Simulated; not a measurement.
# CHFGa+ (triplet): trial inputs and their diagnosis

2 inputs are run for CHFGa+ (triplet) as typed; the log has to tell whether the result can be used and what must change.

Program: an electronic-structure code, Gaussian basis. Level of theory: the settings change from run to run. These are calculated values, not measurements.

21 further runs of the same task are left out: 2 for a known fault of the program, 6 that didn't finish, 13 set aside as unsound or not needed.

### 1 What is computed

The geometry is a PBE0/def2-TZVP stationary point (not a proven minimum) of the parent state, kept for this charge and spin. No spin-orbit coupling is included. The filled d shell of Ga may be among the frozen orbitals whatever the setting's name suggests; the logs give the count.

4 atoms, charge 1, spin multiplicity 3.

Atoms are counted from 1 here; the program's logs count them from 0.

Bond lengths: F1–C2 1.349 Å, C2–Ga3 2.047 Å, C2–H4 1.098 Å. Angles: F1–C2–Ga3 120.2°, F1–C2–H4 108.9°, Ga3–C2–H4 131.0°.

As a file:

```xyz
4
charge 1, multiplicity 3
F     0.00000   -0.35912    2.13941
C     0.00000    0.56432    1.15557
Ga    0.00000   -0.02198   -0.80526
H     0.00000    1.56479    1.60787
```

### 2 Attempt 1

File in.yaml:

```yaml
crystal:
  periodic: [false, false, false]
  atoms:
    - {symbol: F, position_ang: [0.000000, -0.359122, 2.139411]}
    - {symbol: C, position_ang: [0.000000, 0.564320, 1.155573]}
    - {symbol: Ga, position_ang: [0.000000, -0.021978, -0.805262]}
    - {symbol: H, position_ang: [0.000000, 1.564793, 1.607875]}
basis:
  gaussian: {orbitals: cc-pVDZ}
total_charge: 1
magnetization: {spin_polarized: false, initial_magnetization: 2}
correlation: {active_space: {window: {electrons: 4, orbitals: 4}, places: [1, 2]}}
```

Run with:

```bash
dft run in.yaml --threads 1 --pin off --events-out ev --progress --plain --max-ram 2393MiB
```

Output:

```text
Error: invalid value for `correlation.active_space`: name one of window, places and ras
```

Wall time 0.03 s (1 thread of Arm Neoverse V1, shared host).

What is wrong: The run was refused. The active space is defined twice. Fix: keep one definition.

### 3 Attempt 2

File in.yaml:

```yaml
crystal:
  periodic: [false, false, false]
  atoms:
    - {symbol: F, position_ang: [0.000000, -0.359122, 2.139411]}
    - {symbol: C, position_ang: [0.000000, 0.564320, 1.155573]}
    - {symbol: Ga, position_ang: [0.000000, -0.021978, -0.805262]}
    - {symbol: H, position_ang: [0.000000, 1.564793, 1.607875]}
basis:
  gaussian: {orbitals: cc-pVDZ}
total_charge: 1
magnetization: {spin_polarized: false, initial_magnetization: 2}
hamiltonian: {xc: pbe}
correlation: {method: fic_mrcisd_q, electrons: outside_noble_gas, active_space: {window: {electrons: 4, orbitals: 4}}}
scf: {lower_state_search: off}
```

Launched as before.

Output:

```text
Error: invalid value for `correlation.active_space`: it starts from restricted Hartree–Fock orbitals; set hamiltonian.xc: hf without magnetization.spin_polarized
```

It took 0.03 s on 1 thread of Arm Neoverse V1, shared host.

**Diagnosis.** The run was refused. An active space is asked on a functional's orbitals. Fix: start from Hartree-Fock.

### 4 Summary

```tsv
attempt	level	ended	cause	time
1	CASSCF(4,4)/cc-pVDZ	refused	the active space is defined twice	0.03 s
2	MRCISD+Q(4,4)/cc-pVDZ	refused	an active space is asked on a functional's orbitals	0.03 s
```

2 refused.
